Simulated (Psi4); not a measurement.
**One shape, several levels: SiHBrF (SMILES F[SiH]Br)**

Wanted: a comparison of 6 runs (UHF/STO-3G, UB2PLYP/6-31G, UPBE/cc-pVDZ, UB97-D3(BJ)/aug-cc-pVDZ-DK, UBLYP/def2-TZVP, UMP3/6-311G) of SiHBrF. 

Program for the calculation: Psi4 1.11.

4 further runs of the same task are left out: 4 set aside as unsound or not needed.

## 1. Starting point

SiHBrF: 4 atoms, total charge 0, spin state doublet. SMILES: `F[SiH]Br`. Geometry: relaxed at PBE0-D4/def2-TZVP.

Bond lengths: F1–Si2 1.596 Å, Si2–Br3 2.211 Å, Si2–H4 1.491 Å. Angles: F1–Si2–Br3 108.9°, F1–Si2–H4 107.1°, Br3–Si2–H4 108.5°.

## 2. A single-point energy at UHF/STO-3G (run 1)

Input file brfhsi.xyz:

```xyz
4
BrFHSi
F     -1.077500    -0.285400     1.078300
Si    -0.289800    -0.254700    -0.309800
Br     1.852200    -0.643700     0.073700
H     -0.429400     1.123400    -0.862500
```

Input file job.py:

```python
import psi4

psi4.set_memory(1600000000)
psi4.set_num_threads(1)
psi4.core.set_output_file('psi4.out', False)

with open('brfhsi.xyz') as f:
    atoms = ''.join(f.readlines()[2:])
m = psi4.geometry('0 2\n' + atoms + 'symmetry c1\nno_reorient\nno_com')

psi4.set_options({
    'basis': 'STO-3G',
    'reference': 'uhf',
    'puream': True,
    'e_convergence': 1e-09,
    'd_convergence': 1e-08,
    'scf_type': 'pk',
    'maxiter': 200,
})

E, wfn = psi4.energy("hf", molecule=m, return_wfn=True)
print(f'total energy {E:.8f} hartree = {E * 27.211386:.5f} eV')
for k, v in sorted(psi4.core.scalar_variables().items()):
    print(f'{k:45s} {v:18.10f}')
```

Run with:

```
$ python job.py
```

psi4.out:

```text
[...]
  Running in c1 symmetry.
[...]
  Nuclear repulsion =  225.521655781163076
[...]
  Multiplicity = 2
[...]
  Nalpha       = 30
  Nbeta        = 29
[...]
    Number of basis functions: 33
[...]
   @UHF iter   1: -2928.81202061121030   -2.41869e+00   8.60844e-03 ADIIS/DIIS
[...]
   @UHF iter  12: -2928.90378570369012   -4.09273e-12   9.07742e-09 DIIS
[...]
   @S^2 Observed:                7.531005222E-01
[...]
    Orbital Energies [Eh]
    ---------------------
    Alpha Occupied:
       1A   -484.421046     2A    -68.024387     3A    -63.150189
       4A    -57.699966     5A    -57.697967     6A    -57.697816
       7A    -25.866613     8A     -9.102870     9A     -6.854006
      10A     -6.842729    11A     -6.842121    12A     -6.018960
      13A     -4.051071    14A     -4.038279    15A     -4.036836
      16A     -2.208616    17A     -2.205051    18A     -2.204682
      19A     -2.194494    20A     -2.194491    21A     -1.471084
      22A     -0.875990    23A     -0.656115    24A     -0.526516
      25A     -0.497074    26A     -0.470186    27A     -0.388690
      28A     -0.331441    29A     -0.311921    30A     -0.250343
    Alpha Virtual:
[...]
  @UHF Final Energy: -2928.90378570369012
   => Energetics <=
    Nuclear Repulsion Energy =            225.5216557811630764
    One-Electron Energy =               -4551.1274344180146727
    Two-Electron Energy =                1396.7019929331618187
    Total Energy =                      -2928.9037857036901187
  UHF NO Occupations:
  HONO-2 :   28  A 1.9994358
  HONO-1 :   29  A 1.9991490
[...]
 Multipole Moments:
 ------------------------------------------------------------------------------------
     Multipole            Electronic (a.u.)      Nuclear  (a.u.)        Total (a.u.)
 ------------------------------------------------------------------------------------
 L = 1.  Multiply by 2.5417464519 to convert [e a0] to [Debye]
 Dipole X            :        -96.4862588           95.7012112           -0.7850476
 Dipole Y            :         52.0419771          -52.0440024           -0.0020253
 Dipole Z            :        -13.9653704           13.3877647           -0.5776057
 Magnitude           :                                                    0.9746446
[...]
```

Standard output:

```text
total energy -2928.90378570 hartree = -79699.53147 eV
CURRENT ENERGY                                  -2928.9037857037
CURRENT REFERENCE ENERGY                        -2928.9037857037
DD SOLVATION ENERGY                                 0.0000000000
HF KINETIC ENERGY                                2924.5369877637
HF POTENTIAL ENERGY                             -5853.4407734674
HF TOTAL ENERGY                                 -2928.9037857037
HF VIRIAL RATIO                                     2.0014931587
NUCLEAR REPULSION ENERGY                          225.5216557812
ONE-ELECTRON ENERGY                             -4551.1274344180
PCM POLARIZATION ENERGY                             0.0000000000
PE ENERGY                                           0.0000000000
SCF ITERATION ENERGY                            -2928.9037857037
SCF ITERATIONS                                     12.0000000000
SCF TOTAL ENERGY                                -2928.9037857037
TWO-ELECTRON ENERGY                              1396.7019929332
```

Run time: 2.2 s. Hardware: 1 thread of Intel Xeon Platinum 8488C (Sapphire Rapids), shared host; peak memory 0.28 GiB.

## 3. The energy at UB2PLYP/6-31G (density fitting for correlation) (run 2)

Input file input.dat:

```
memory 1600 mb

molecule {
  0 2
  F
  Si 1 1.596319
  Br 2 2.210556 1 108.89914
  H 2 1.49135 1 107.08828 3 -117.15881
  symmetry c1
}

set {
  basis 6-31G
  reference uks
  puream true
  e_convergence 1e-09
  d_convergence 1e-08
  scf_type pk
  dft_radial_points 99
  dft_spherical_points 590
  num_frozen_docc 15
  maxiter 200
}

energy('b2plyp')
print_variables()
```

Run with:

```
$ psi4 -n 1 input.dat output.dat
```

output.dat:

```text
[...]
  Running in c1 symmetry.
[...]
  Nuclear repulsion =  225.521661383437447
[...]
  Multiplicity = 2
[...]
  Nalpha       = 30
  Nbeta        = 29
[...]
    Number of basis functions: 51
[...]
   @UKS iter   1: -2962.65240282869854   -1.56690e+00   2.51624e-02 ADIIS/DIIS
[...]
   @UKS iter  12: -2962.90903448230210   -1.04592e-11   7.44185e-09 DIIS
[...]
   @S^2 Observed:                7.523173542E-01
[...]
    Orbital Energies [Eh]
    ---------------------
    Alpha Occupied:
       1A   -485.787911     2A    -67.348454     3A    -63.582609
       4A    -57.209408     5A    -57.206992     6A    -57.206713
       7A    -25.371566     8A     -9.158611     9A     -6.898596
      10A     -6.888725    11A     -6.887963    12A     -5.755356
      13A     -4.009185    14A     -4.007411    15A     -4.004726
      16A     -2.833990    17A     -2.830868    18A     -2.830397
      19A     -2.822051    20A     -2.822047    21A     -1.379478
      22A     -0.912283    23A     -0.661900    24A     -0.562576
      25A     -0.548747    26A     -0.530657    27A     -0.440579
      28A     -0.388379    29A     -0.373463    30A     -0.298088
    Alpha Virtual:
[...]
  @UKS Final Energy: -2962.90903448230210
   => Energetics <=
    Nuclear Repulsion Energy =            225.5216613834374471
    One-Electron Energy =               -4572.7669567551074579
    Two-Electron Energy =                1442.9490043892628819
    DFT Exchange-Correlation Energy =     -58.6127434998947905
    Empirical Dispersion Energy =           0.0000000000000000
    VV10 Nonlocal Energy =                  0.0000000000000000
    Total Energy =                      -2962.9090344823021042
[...]
 Multipole Moments:
 ------------------------------------------------------------------------------------
     Multipole            Electronic (a.u.)      Nuclear  (a.u.)        Total (a.u.)
 ------------------------------------------------------------------------------------
 L = 1.  Multiply by 2.5417464519 to convert [e a0] to [Debye]
 Dipole X            :          1.2441979           -1.2737515           -0.0295536
 Dipole Y            :         -6.6088119            7.3377633            0.7289514
 Dipole Z            :          2.9147718           -2.3524730            0.5622988
 Magnitude           :                                                    0.9210991
[...]
```

Wall time 7.5 s (1 thread of Intel Xeon Platinum 8488C (Sapphire Rapids), shared host); peak memory 0.46 GiB.

Runs 3 to 4 aren't shown in full; the table further down has their settings and results.

## 4. A single-point energy at UBLYP/def2-TZVP (run 5)

Input file calc.inp:

```
memory 1.6 GB

molecule {
  0 2
  F     -1.077500    -0.285400     1.078300
  Si    -0.289800    -0.254700    -0.309800
  Br     1.852200    -0.643700     0.073700
  H     -0.429400     1.123400    -0.862500
  symmetry c1
}

set {
  reference            uks
  puream               true
  e_convergence        1e-09
  d_convergence        1e-08
  scf_type             pk
  dft_radial_points    99
  dft_spherical_points 590
  maxiter              200
}

e, wfn = energy('blyp/def2-TZVP', return_wfn=True)
```

Run with:

```
$ psi4 -i calc.inp -o calc.out -n 1
```

calc.out:

```text
[...]
  Running in c1 symmetry.
[...]
  Nuclear repulsion =  225.521655781163076
[...]
  Multiplicity = 2
[...]
  Nalpha       = 30
  Nbeta        = 29
[...]
    Number of basis functions: 122
[...]
   @UKS iter   1: -2963.77969897293633   -1.18494e+00   1.38206e-02 ADIIS/DIIS
[...]
   @UKS iter  13: -2964.22246674819644    1.36424e-12   3.64620e-09 DIIS
[...]
   @S^2 Observed:                7.516123342E-01
[...]
    Orbital Energies [Eh]
    ---------------------
    Alpha Occupied:
       1A   -481.152097     2A    -65.537349     3A    -61.847069
       4A    -55.771590     5A    -55.769389     6A    -55.769157
       7A    -24.296754     8A     -8.411306     9A     -6.290041
      10A     -6.283396    11A     -6.282833    12A     -5.117575
      13A     -3.537322    14A     -3.536138    15A     -3.533519
      16A     -2.497478    17A     -2.495677    18A     -2.495247
      19A     -2.490253    20A     -2.490245    21A     -1.099946
      22A     -0.724133    23A     -0.503002    24A     -0.415217
      25A     -0.403900    26A     -0.396274    27A     -0.331688
      28A     -0.288187    29A     -0.279362    30A     -0.198472
    Alpha Virtual:
[...]
  @UKS Final Energy: -2964.22246674819644
   => Energetics <=
    Nuclear Repulsion Energy =            225.5216557811630764
    One-Electron Energy =               -4572.4322938041214002
    Two-Electron Energy =                1505.8013180412942802
    DFT Exchange-Correlation Energy =    -123.1131467665322674
    Empirical Dispersion Energy =           0.0000000000000000
    VV10 Nonlocal Energy =                  0.0000000000000000
    Total Energy =                      -2964.2224667481964389
[...]
 Multipole Moments:
 ------------------------------------------------------------------------------------
     Multipole            Electronic (a.u.)      Nuclear  (a.u.)        Total (a.u.)
 ------------------------------------------------------------------------------------
 L = 1.  Multiply by 2.5417464519 to convert [e a0] to [Debye]
 Dipole X            :          7.1421501           -7.2350292           -0.0928791
 Dipole Y            :         -2.5212434            2.6175702            0.0963269
 Dipole Z            :          0.9486831           -1.3423917           -0.3937086
 Magnitude           :                                                    0.4158267
[...]
```

Run time: 23 s. Hardware: 1 thread of Intel Xeon Platinum 8488C (Sapphire Rapids), shared host; peak memory 0.77 GiB.

## 5. A single-point energy at UMP3/6-311G (fitted SCF) (run 6)

Input file run.py:

```python
import psi4

psi4.set_memory(1600000000)
psi4.set_num_threads(1)
psi4.set_output_file('run.log', False)

m = psi4.geometry("""
0 2
F     -1.077500    -0.285400     1.078300
Si    -0.289800    -0.254700    -0.309800
Br     1.852200    -0.643700     0.073700
H     -0.429400     1.123400    -0.862500
units angstrom
symmetry c1
no_reorient
no_com
""")

options = {'reference': 'uhf', 'scf_type': 'df', 'freeze_core': True, 'mp_type': 'conv'}
psi4.set_options(options)

e_tot, wfn = psi4.energy('mp3/6-311G', molecule=m, return_wfn=True)
print('E =', round(e_tot, 9))
for k, v in sorted(psi4.core.scalar_variables().items()):
    print(f'{k:45s} {v:18.10f}')
```

Run with:

```
$ python run.py
```

run.log:

```text
[...]
  Running in c1 symmetry.
[...]
  Nuclear repulsion =  225.521655781163076
[...]
  Multiplicity = 2
[...]
  Nalpha       = 30
  Nbeta        = 29
[...]
    Number of basis functions: 76
[...]
   @DF-UHF iter   1: -2960.98782017309713   -1.88800e+00   2.23074e-02 ADIIS/DIIS
[...]
   @DF-UHF iter  14: -2961.29504683707182   -3.63798e-12   4.49753e-09 DIIS
[...]
   @S^2 Observed:                7.532834626E-01
[...]
    Orbital Energies [Eh]
    ---------------------
    Alpha Occupied:
       1A   -490.020186     2A    -68.917092     3A    -65.151317
       4A    -58.512173     5A    -58.510350     6A    -58.510140
       7A    -26.293290     8A     -9.835294     9A     -7.450226
      10A     -7.441822    11A     -7.441196    12A     -6.264236
      13A     -4.374048    14A     -4.367620    15A     -4.365977
      16A     -3.187073    17A     -3.184101    18A     -3.183776
      19A     -3.175414    20A     -3.175411    21A     -1.613948
      22A     -1.049196    23A     -0.786637    24A     -0.693552
      25A     -0.681235    26A     -0.639105    27A     -0.519809
      28A     -0.463100    29A     -0.444955    30A     -0.371991
    Alpha Virtual:
[...]
  @DF-UHF Final Energy: -2961.29504683707182
   => Energetics <=
    Nuclear Repulsion Energy =            225.5216557811630764
    One-Electron Energy =               -4572.9885173502852922
    Two-Electron Energy =                1386.1718147320505068
    Total Energy =                      -2961.2950468370718227
  UHF NO Occupations:
  HONO-2 :   28  A 1.9997260
  HONO-1 :   29  A 1.9990088
[...]
 Multipole Moments:
 ------------------------------------------------------------------------------------
     Multipole            Electronic (a.u.)      Nuclear  (a.u.)        Total (a.u.)
 ------------------------------------------------------------------------------------
 L = 1.  Multiply by 2.5417464519 to convert [e a0] to [Debye]
 Dipole X            :        -96.0868860           95.7012112           -0.3856748
 Dipole Y            :         52.1372800          -52.0440024            0.0932776
 Dipole Z            :        -14.4033779           13.3877647           -1.0156132
 Magnitude           :                                                    1.0903742
[...]
	SCS-MP2 Total Energy (a.u.)        : -2961.64461945308494
	SOS-MP2 Total Energy (a.u.)        : -2961.63305367219345
[...]
	SOS-PI-MP2 Total Energy (a.u.)     : -2961.65905419797173
[...]
	MP2 Total Energy (a.u.)            : -2961.66775101486746
[...]
	SCS-MP3 Total Energy (a.u.)        : -2961.64143045938226
[...]
	MP3 Total Energy (a.u.)            : -2961.65499504005629
[...]
```

Run time: 7.8 s. Hardware: 1 thread of Intel Xeon Platinum 8488C (Sapphire Rapids), shared host; peak memory 0.41 GiB.

## 6. Overview of the runs

```csv
run,level,frozen core orbitals,fitting correlation,energy (Eh),dipole moment (D),HOMO energy (eV),LUMO energy (eV),wall time
1,UHF/STO-3G,0,–,-2928.903786,2.48,-6.81,4.64,2.2 s
2,UB2PLYP/6-31G (density fitting for correlation),15,density fitting,-2963.015988,–,-8.11,-2.43,7.5 s
3,UPBE/cc-pVDZ,0,–,-2963.476502,1.06,-5.46,-3.85,61 s
4,"UB97-D3(BJ)/aug-cc-pVDZ-DK (DKH2, density fitting)",0,–,-2997.925647,1.14,-5.64,-4.36,9 s
5,UBLYP/def2-TZVP,0,–,-2964.222467,1.06,-5.40,-3.97,23 s
6,UMP3/6-311G (fitted SCF),15,none,-2961.654995,–,-10.12,-0.08,7.8 s
```

## 7. What came out

```
                                                         quantity           value
                                              run 6: total energy  -2961.65500 Eh
run 6: HOMO energy (Hartree–Fock orbitals) (highest over α and β)       -10.12 eV
 run 6: LUMO energy (Hartree–Fock orbitals) (lowest over α and β)        -0.08 eV
              run 6: correlation energy (15 core orbitals frozen)      -359.9 mEh
                         run 6: ⟨S²⟩ of the reference determinant           0.753
```

In words: Over runs 1, 3, 4, 5 the dipole moment (its size) runs from 1.06 D (UBLYP/def2-TZVP) to 2.48 D (UHF/STO-3G). The two ends differ in method and basis. Totals of different functionals can't be ranked against each other. Some runs of one species differ in core potentials or relativity; totals across that change don't compare. In run 1 the basis is minimal, so the values are rough. All runs together took 1.8 min, the longest 61 s.
